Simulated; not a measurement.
# Na2AlAuC6N6: one candidate of a structure search, part 3 of 3

The task: take a trial cell of Na2AlAuC6N6 to zero force and stress.

DFT PBE, scalar-relativistic, plane waves, PAW. Earlier steps stand in the parts before.

### Step 5. Final relaxation

The end of the coarse run is made exact in the group found at a tolerance of 0.06 Å and reduced to its primitive cell. The moments had died out, so spin is switched off.

input.yaml

```yaml
crystal:
  lattice:
    - [0.0, 5.6169929405, 5.6169929405]
    - [5.6169929405, 0.0, 5.6169929405]
    - [5.6169929405, 5.6169929405, 0.0]
  atoms:
    - { symbol: Na, position: [0.25, 0.25, 0.25] }
    - { symbol: Na, position: [0.75, 0.75, 0.75] }
    - { symbol: Al, position: [0.5, 0.5, 0.5] }
    - { symbol: C, position: [0.7795562778, 0.2204437222, 0.2204437222] }
    - { symbol: C, position: [0.2204437222, 0.7795562778, 0.2204437222] }
    - { symbol: C, position: [0.2204437222, 0.2204437222, 0.7795562778] }
    - { symbol: C, position: [0.2204437222, 0.7795562778, 0.7795562778] }
    - { symbol: C, position: [0.7795562778, 0.2204437222, 0.7795562778] }
    - { symbol: C, position: [0.7795562778, 0.7795562778, 0.2204437222] }
    - { symbol: Au, position: [0.0, 0.0, 0.0] }
    - { symbol: "N", position: [0.6750818201, 0.3249181799, 0.3249181799] }
    - { symbol: "N", position: [0.3249181799, 0.6750818201, 0.3249181799] }
    - { symbol: "N", position: [0.3249181799, 0.3249181799, 0.6750818201] }
    - { symbol: "N", position: [0.3249181799, 0.6750818201, 0.6750818201] }
    - { symbol: "N", position: [0.6750818201, 0.3249181799, 0.6750818201] }
    - { symbol: "N", position: [0.6750818201, 0.6750818201, 0.3249181799] }
basis:
  ecutwfc: 420
kpoints:
  mp_grid: { grid: [6, 6, 6] }
hamiltonian:
  xc: pbe
scf:
  occupations: { method: gaussian, width: 0.02 }
output:
  forces: true
  stress: true
  eigenvalues: true
relax:
  adjacent_minimum: "off"
  f_tol: 0.01
  max_steps: 80
  cell: { stress_tol: 0.05 }
```

Launch:

```
$ dft run input.yaml --threads 1 --pin off --max-ram 2560MiB --backend cpu --events-out ev --progress --plain --runs-dir out
```

Standard output:

```text
Warning: RAYON_NUM_THREADS=1 ignored (pool sized by the plan → 1); use --threads N
Engine: dft, x86_64-unknown-linux-gnu
Pseudopotentials: kind: paw
Pseudopotential: Na, paw, valence charge 9, recommended cutoff 420 eV (normal), Na.paw
Pseudopotential: Al, paw, valence charge 3, recommended cutoff 420 eV (normal), Al.paw
Pseudopotential: C, paw, valence charge 4, recommended cutoff 420 eV (normal), C.paw
Pseudopotential: Au, paw, valence charge 19, recommended cutoff 420 eV (normal), Au.paw
Pseudopotential: N, paw, valence charge 5, recommended cutoff 420 eV (normal), N.paw
Functional definition: PBE
  parameter kappa = 0.804
  parameter beta = 0.06672455060314922
  exchange = pbe_x(kappa = kappa, mu = beta*pi^2/3)
  correlation = pbe_c(beta = beta)
Crystal: 16 atoms, lattice volume = 354.439 Å³
Basis set: ecut = 420 eV, 6879 PW (Γ), exchange–correlation on 108×108×108 points (8 copies of the dense FFT grid, shifted against one another)
Bands: 63, of which v1, the nominal top of the filled ones, is band 47 counted from 1 (46 counted from 0)
Symmetry: 48 space group operations
Space group: Fm-3m (ITA 225), of the structure as read, at distance tolerance 7.1e-5 Å
k-points: 16 of 216
Non-local potential: Na, projectors of the file, l = 0: 3, l = 1: 2, l = 2: 1
Non-local potential: Al, projectors of the file, l = 0: 2, l = 1: 2, l = 2: 1
Non-local potential: C, projectors of the file, l = 0: 2, l = 1: 2, l = 2: 1
Non-local potential: Au, projectors of the file, l = 0: 3, l = 1: 2, l = 2: 2, l = 3: 1
Non-local potential: N, projectors of the file, l = 0: 2, l = 1: 2, l = 2: 1
PAW form: soft (Blöchl's): semilocal exchange-correlation on the pseudo side does not see the compensation charge
PAW one-centre angular grid: Na, 110 points (default); XC on 64 Gauss nodes
PAW one-centre angular grid: Al, 110 points (default); XC on 64 Gauss nodes
PAW one-centre angular grid: C, 110 points (default); XC on 64 Gauss nodes
PAW one-centre angular grid: Au, 590 points (default); XC on 64 Gauss nodes
PAW one-centre angular grid: N, 110 points (default); XC on 64 Gauss nodes
Initial density: superposition of atomic densities (neutral atoms: chi_scale 0, normalization atom), corrected by the library's trained network
Initial wavefunctions: pseudopotential atomic-orbital guess
Functional: x = pbe(κ = 0.804, μ = 0.2195149727645171), c = pbe(β = 0.06672455060314922)
SCF iter   1: F=—  HF=-20464.531907 eV  |F-HF|=—  |Δ(HF+E_count)|=         —  Δρ=7.85e-3  dr2=3.80e-1  ethr=1.77e-3  ⟨swp⟩=6.4  Hψ=4179  notcnv=0  defer=11
preconditioner: auto → Resta (q_TF=auto, 2.187 Å⁻¹)  ε∞=3.4  [insulator: Δε(μ)=1.069 eV  Ē_g=10.733 eV  σ=0.020 eV  W_gap=1.00  n_scr=58 (ndim 8)  ℏωp=16.5 eV  f_vac=0.332  D(μ)=0.00/eV (n_scr^D=0)  ε∞_Penn≈3.4]
SCF iter   2: F=—  HF=-20464.465513 eV  |F-HF|=—  |Δ(HF+E_count)|=   6.64e-2  Δρ=3.72e-3  dr2=9.23e-2  ethr=4.05e-4  ⟨swp⟩=2.0  Hψ=1365  notcnv=0  defer=137
SCF iter   3: F=—  HF=-20464.452255 eV  |F-HF|=—  |Δ(HF+E_count)|=   1.33e-2  Δρ=1.49e-3  dr2=2.95e-2  ethr=9.82e-5  ⟨swp⟩=3.1  Hψ=1744  notcnv=0  defer=137
SCF iter   4: F=—  HF=-20464.448980 eV  |F-HF|=—  |Δ(HF+E_count)|=   3.28e-3  Δρ=6.15e-4  dr2=3.34e-3  ethr=3.13e-5  ⟨swp⟩=2.4  Hψ=1456  notcnv=0  defer=137
SCF iter   5: F=—  HF=-20464.449446 eV  |F-HF|=—  |Δ(HF+E_count)|=   4.66e-4  Δρ=3.64e-4  dr2=6.51e-4  ethr=3.55e-6  ⟨swp⟩=2.0  Hψ=1366  notcnv=0  defer=137
SCF iter   6: F=—  HF=-20464.449462 eV  |F-HF|=—  |Δ(HF+E_count)|=   1.52e-5  Δρ=2.94e-4  dr2=4.33e-4  ethr=6.93e-7  ⟨swp⟩=2.0  Hψ=1467  notcnv=0  defer=137
SCF iter   7: F=—  HF=-20464.449412 eV  |F-HF|=—  |Δ(HF+E_count)|=   4.95e-5  Δρ=7.28e-5  dr2=2.86e-5  ethr=4.61e-7  ⟨swp⟩=2.1  Hψ=1096  notcnv=0  defer=137
SCF iter   8: F=—  HF=-20464.449257 eV  |F-HF|=—  |Δ(HF+E_count)|=   1.55e-4  Δρ=1.58e-5  dr2=8.67e-7  ethr=3.04e-8  ⟨swp⟩=2.1  Hψ=1400  notcnv=0  defer=137
SCF iter   9: F=—  HF=-20464.449258 eV  |F-HF|=—  |Δ(HF+E_count)|=   4.10e-7  Δρ=4.91e-6  dr2=1.12e-7  ethr=9.22e-10  ⟨swp⟩=2.0  Hψ=1471  notcnv=0  defer=137
SCF iter  10: F=-20464.449258 eV  HF=-20464.449258 eV  |F-HF|=5.30e-9  |Δ(HF+E_count)|=   6.29e-8  Δρ=9.24e-7  dr2=4.22e-9  ethr=1.06e-10  ⟨swp⟩=11.4  Hψ=5113  notcnv=0
SCF 1 converged in 10 iterations: F = -20464.449258 eV  dr2 = 4.22e-9
relax step   1: F+E_penalty+E_count = -20464.44925772 eV  Δ(F+E_penalty+E_count) = +0.000e0 eV  max|allowed force component| = 1.114e-3 eV/Å  Δτ_max = 0.0000 Å  P = +0.008 GPa  Ω = 354.439 Å³  (10 SCF iters, dr2 threshold 1.00e-7 eV, accepted)
Initial density: handed on by an earlier stage of this run
Initial wavefunctions: pseudopotential atomic-orbital guess (no wavefunctions were taken with the density)
iter 1 solved again at ethr=1.70e-7 eV; its pass at ethr=3.10e-3 eV (dr2=1.60e-4 eV) is discarded
SCF iter   1: F=—  HF=-20464.449421 eV  |F-HF|=—  |Δ(HF+E_count)|=         —  Δρ=1.18e-6  dr2=5.21e-9  ethr=1.70e-7  ⟨swp⟩=3.6  Hψ=7122  notcnv=0
eigensolver tolerance schedule: the retry pair's looser diagonalisation over-reported the residual by 30699.82 of it (diagonalisation noise at an unbounded share of the residual, at the tolerance the schedule requests for it); recorded, not acted on — ethr = c·dr2/N_el stays at c = 1.0e-1
preconditioner: auto → Resta (q_TF=auto, 2.187 Å⁻¹)  ε∞=3.4  [insulator: Δε(μ)=0.511 eV  Ē_g=10.587 eV  σ=0.020 eV  W_gap=1.00  n_scr=58 (ndim 8)  ℏωp=16.5 eV  f_vac=0.340  D(μ)=0.00/eV (n_scr^D=0)  ε∞_Penn≈3.4]
SCF iter   2: F=—  HF=-20464.449258 eV  |F-HF|=—  |Δ(HF+E_count)|=   1.64e-4  Δρ=7.82e-7  dr2=2.26e-9  ethr=5.55e-12  ⟨swp⟩=4.0  Hψ=2669  notcnv=0
SCF iter   3: F=—  HF=-20464.449258 eV  |F-HF|=—  |Δ(HF+E_count)|=   1.61e-9  Δρ=4.85e-7  dr2=9.50e-10  ethr=2.40e-12  ⟨swp⟩=2.4  Hψ=1670  notcnv=0
SCF iter   4: F=-20464.449258 eV  HF=-20464.449258 eV  |F-HF|=1.06e-10  |Δ(HF+E_count)|=   2.27e-9  Δρ=1.60e-7  dr2=1.46e-10  ethr=1.00e-12  ⟨swp⟩=3.8  Hψ=4130  notcnv=0
SCF 2 converged in 4 iterations: F = -20464.449258 eV  dr2 = 1.46e-10
relax step   2: F+E_penalty+E_count = -20464.44925772 eV  Δ(F+E_penalty+E_count) = -2.074e-9 eV  max|allowed force component| = 1.103e-3 eV/Å  Δτ_max = 0.0000 Å  P = +0.008 GPa  Ω = 354.439 Å³  stress off target by 7.65e-3 GPa  SCF on the basis re-selected at this cell (its energy is not comparable with the rows above)  (4 SCF iters)
basis re-selected at this cell: Δ(F+E_penalty+E_count) = -2.074e-9 eV, ΔP = -0.000 GPa vs the last step (what re-selecting the basis moved, of the pressure what is left beyond the Pulay correction that the steps carried, after the strain that the cell walked since its last selection, with what the two solves' SCF thresholds leave and, on support functions, any second-order correction that the steps lacked; it is no measure of the basis error at this ecutwfc). This SCF's stress stands 7.65e-3 GPa from its target on what of the cell is left free (relax.cell.stress_tol is 5.00e-2 GPa) and its largest allowed force component is 1.10e-3 eV/Å (relax.f_tol is 1.00e-2 eV/Å): within both
SCF converged after 4 iterations
Free energy (F): -20464.449258 eV
Harris-Foulkes:  -20464.449258 eV  (|F-HF|=1.06e-10)
Internal energy: -20464.449258 eV  (E = F + TS)
E sigma→0 (E₀):  -20464.449258 eV
Fermi energy:    2.869486 eV
--- Per-component energies (eV) ---
  E_band       = -1364.159184
  E_kinetic    = 2151.253751
  E_local      = -10426.451866  (includes V_loc(G=0)·N_el)
  E_nonlocal   = 770.523681
  E_hartree    = 3966.279409
  E_xc         = -974.026009
  E_vxc        = -1190.515945  (∫ρ·V_xc dr)
  E_paw        = -12060.916994  (= ΣΔE_a)
  E_vpaw       = -601.529195  (= ΣTr[D̂ρ^β])
  E_aug_tail   = 0.001999  (compensation charges beyond the density's cutoff)
  E_ewald      = -3891.113229
  E_smearing   = -0.000000  (= −TS)
  E_closure    = 0.000000  (closes the sum)
  Σ components = -20464.449258   (vs F -20464.449258, Δ=0.00e0)
--- Forces (eV/Å), atoms counted from 1 ---
  atom   1  Na    -0.00000000    -0.00000000     0.00000000
  atom   2  Na     0.00000000    -0.00000000     0.00000000
  atom   3  Al     0.00000000    -0.00000000    -0.00000000
  atom   4  C     -0.00058307     0.00000000     0.00000000
  atom   5  C     -0.00000000    -0.00058307     0.00000000
  atom   6  C      0.00000000     0.00000000    -0.00058307
  atom   7  C      0.00058307    -0.00000000    -0.00000000
  atom   8  C      0.00000000     0.00058307    -0.00000000
  atom   9  C      0.00000000     0.00000000     0.00058307
  atom  10  Au    -0.00000000     0.00000000     0.00000000
  atom  11  N      0.00110323    -0.00000000    -0.00000000
  atom  12  N      0.00000000     0.00110323    -0.00000000
  atom  13  N      0.00000000    -0.00000000     0.00110323
  atom  14  N     -0.00110323     0.00000000     0.00000000
  atom  15  N      0.00000000    -0.00110323     0.00000000
  atom  16  N     -0.00000000     0.00000000    -0.00110323
  max |Σ_I F_I| component: 3.45e-18 eV/Å
--- Stress (GPa, compression-positive) ---
        0.007652       0.000000       0.000000
        0.000000       0.007652      -0.000000
       -0.000000      -0.000000       0.007652
  P = ⅓ Tr σ = 0.0077 GPa (0.077 kbar)
--- Band table (eV; the first three rows and the last of 16) ---
  k-point 0: bands = ["-101.2123", "-52.7249", "-52.7249", "-52.7249", "-52.6530", "-52.6530", "-24.5490", "-24.5490", "-24.5490", "-24.5490", "-24.5490", "-24.5490", "-16.5025", "-16.1867", "-16.1867", "-16.1867", "-16.0634", "-16.0634", "-8.3870", "-6.0977", "-6.0977", "-6.0977", "-4.7693", "-4.7693", "-3.9444", "-3.1819", "-3.1819", "-3.1819", "-2.2882", "-2.2882", "-2.2882", "-2.2317", "-2.2317", "-2.1818", "-2.1818", "-2.1818", "-1.7473", "-1.7473", "-1.7473", "-1.7105", "-1.7105", "-1.7105", "-0.0334", "-0.0334", "-0.0334", "2.5922", "2.5922", "3.1245", "4.0851", "4.6826", "4.6826", "4.6826", "5.4440", "5.4440", "5.4440", "6.3739", "6.3739", "6.3739", "6.7933", "7.3185", "7.3185", "7.3185", "7.4716"]
  k-point 1: bands = ["-101.2123", "-52.7249", "-52.7249", "-52.7249", "-52.6530", "-52.6530", "-24.5490", "-24.5490", "-24.5490", "-24.5490", "-24.5490", "-24.5490", "-16.4998", "-16.1899", "-16.1858", "-16.1858", "-16.0645", "-16.0645", "-8.3735", "-6.1401", "-6.0919", "-6.0919", "-4.7652", "-4.7652", "-3.8907", "-3.1730", "-3.1524", "-3.1524", "-2.4636", "-2.4636", "-2.3093", "-2.2264", "-2.2264", "-2.1662", "-2.1371", "-2.1371", "-1.8441", "-1.8441", "-1.7880", "-1.7298", "-1.5364", "-1.5364", "-0.0123", "-0.0082", "-0.0082", "2.5773", "2.5773", "3.2289", "4.0182", "4.7425", "4.7425", "4.8113", "5.4220", "5.4969", "5.4969", "6.2858", "6.2858", "6.4445", "6.8387", "7.1422", "7.2705", "7.2705", "7.3093"]
  k-point 2: bands = ["-101.2123", "-52.7249", "-52.7249", "-52.7249", "-52.6530", "-52.6530", "-24.5490", "-24.5490", "-24.5490", "-24.5490", "-24.5490", "-24.5490", "-16.4943", "-16.1964", "-16.1839", "-16.1839", "-16.0666", "-16.0666", "-8.3458", "-6.2222", "-6.0801", "-6.0801", "-4.7563", "-4.7563", "-3.7847", "-3.1508", "-3.0787", "-3.0787", "-2.6585", "-2.6585", "-2.3567", "-2.3297", "-2.3297", "-2.1301", "-2.0623", "-2.0623", "-1.9152", "-1.9152", "-1.8681", "-1.7731", "-1.3498", "-1.3498", "0.0285", "0.0397", "0.0397", "2.5475", "2.5475", "3.4791", "3.8975", "4.9007", "4.9007", "5.0252", "5.4435", "5.5543", "5.5543", "6.1868", "6.1868", "6.6379", "6.6380", "6.8620", "6.8620", "7.0118", "7.1925"]
  k-point 15: bands = ["-101.2123", "-52.7249", "-52.7249", "-52.7249", "-52.6530", "-52.6530", "-24.5490", "-24.5490", "-24.5490", "-24.5490", "-24.5490", "-24.5490", "-16.4887", "-16.1886", "-16.1879", "-16.1876", "-16.0752", "-16.0651", "-8.3281", "-6.1329", "-6.0740", "-6.0652", "-5.1369", "-4.7621", "-3.2532", "-3.1590", "-3.0447", "-2.9240", "-2.6936", "-2.6177", "-2.5986", "-2.5108", "-2.3228", "-2.2890", "-2.2760", "-2.0952", "-2.0835", "-1.9673", "-1.8014", "-1.4319", "-1.3549", "-1.2717", "0.0138", "0.0942", "0.1297", "2.4651", "2.5784", "3.7935", "3.8436", "5.3039", "5.4009", "5.4143", "5.5887", "5.7450", "5.7806", "5.7861", "5.9240", "5.9592", "5.9675", "6.0922", "6.5444", "6.7221", "7.0880"]
--- Relaxed structure (1 steps of the walk, 1 accepted, 1 SCFs on fresh bases) ---
  F+E_penalty+E_count = -20464.44925772 eV   max|allowed force component| = 1.103e-3 eV/Å   (the final SCF, on the basis selected at the relaxed cell)
  cell:  # Å, volume = 354.4391 Å³
    - [0.0, 5.6169929405, 5.6169929405]
    - [5.6169929405, 0.0, 5.6169929405]
    - [5.6169929405, 5.6169929405, 0.0]
  atoms:
    - { symbol: Na, position: [0.25, 0.25, 0.25] }
    - { symbol: Na, position: [0.75, 0.75, 0.75] }
    - { symbol: Al, position: [0.5, 0.5, 0.5] }
    - { symbol: C, position: [0.7795562778000003, 0.22044372220000003, 0.22044372220000008] }
    - { symbol: C, position: [0.22044372220000003, 0.7795562778000003, 0.22044372220000008] }
    - { symbol: C, position: [0.22044372220000003, 0.22044372220000003, 0.7795562778000003] }
    - { symbol: C, position: [0.2204437222000002, 0.7795562778, 0.7795562778000001] }
    - { symbol: C, position: [0.7795562778, 0.2204437222000002, 0.7795562778000001] }
    - { symbol: C, position: [0.7795562778, 0.7795562778, 0.2204437222000002] }
    - { symbol: Au, position: [0.0, 0.0, 0.0] }
    - { symbol: N, position: [0.6750818201, 0.3249181799, 0.32491817990000005] }
    - { symbol: N, position: [0.3249181799, 0.6750818201, 0.32491817990000005] }
    - { symbol: N, position: [0.3249181799, 0.3249181799, 0.6750818201] }
    - { symbol: N, position: [0.32491817990000005, 0.6750818201, 0.6750818201] }
    - { symbol: N, position: [0.6750818201, 0.32491817990000005, 0.6750818201] }
    - { symbol: N, position: [0.6750818201, 0.6750818201, 0.32491817990000005] }
```

Wall time 34 s (1 thread of Intel Xeon 6975P-C (Granite Rapids), shared host); peak memory 0.76 GiB.

Step by step:

| step | energy from step 1 (eV/cell) | largest force component (eV/Å) | pressure (GPa) | volume (Å³) |
| --- | --- | --- | --- | --- |
| 1 | 0.0000 | 0.0011 | 0.01 | 354.44 |
| 2 | 0.0000 | 0.0011 | 0.01 | 354.44 |

Step 1 is the start. Step 2 repeats the geometry before it on a plane-wave basis chosen anew for that cell, so its energy need not be comparable with the rows above.

|  | before | after | change |
| --- | --- | --- | --- |
| a (Å) | 7.944 | 7.944 | 0.0 % |
| b (Å) | 7.944 | 7.944 | 0.0 % |
| c (Å) | 7.944 | 7.944 | 0.0 % |
| volume (Å³/atom) | 22.15 | 22.15 | 0.0 % |
| shortest distance (Å) | 1.174 | 1.174 | 0.0 % |
| space group (0.01 Å) | Fm-3m | Fm-3m | same |

The run keeps the 48 symmetry operations of the start, so it could not have lowered the symmetry.

### Step 6. What came out

The summary covers parts 1 to 3. Changes of volume or cell count from the first structure of part 1.

| quantity | value |
| --- | --- |
| symmetry at the end (tolerance 0.02 Å) | space group Fm-3m (No. 225) |
| conventional cell | a = 11.234 Å, b = 11.234 Å, c = 11.234 Å, α = 90.00°, β = 90.00°, γ = 90.00° |
| volume | 22.15 Å³/atom |
| energy over the elements (uncorrected; H, N, O, F and Cl as molecules) | +0.31 eV/atom |
| gap on the mesh | 0.51 eV |

What this shows: The space group Fm-3m (No. 225) is kept, and the volume per atom grows by 37.6 % from the first guess. The formation energy is positive, so the separate elements lie lower. No finished test with a distortion of lower symmetry is shown, so the end may be a saddle point. These runs have no spin-orbit coupling; with Au it would split and shift bands. Other magnetic orders were not searched.
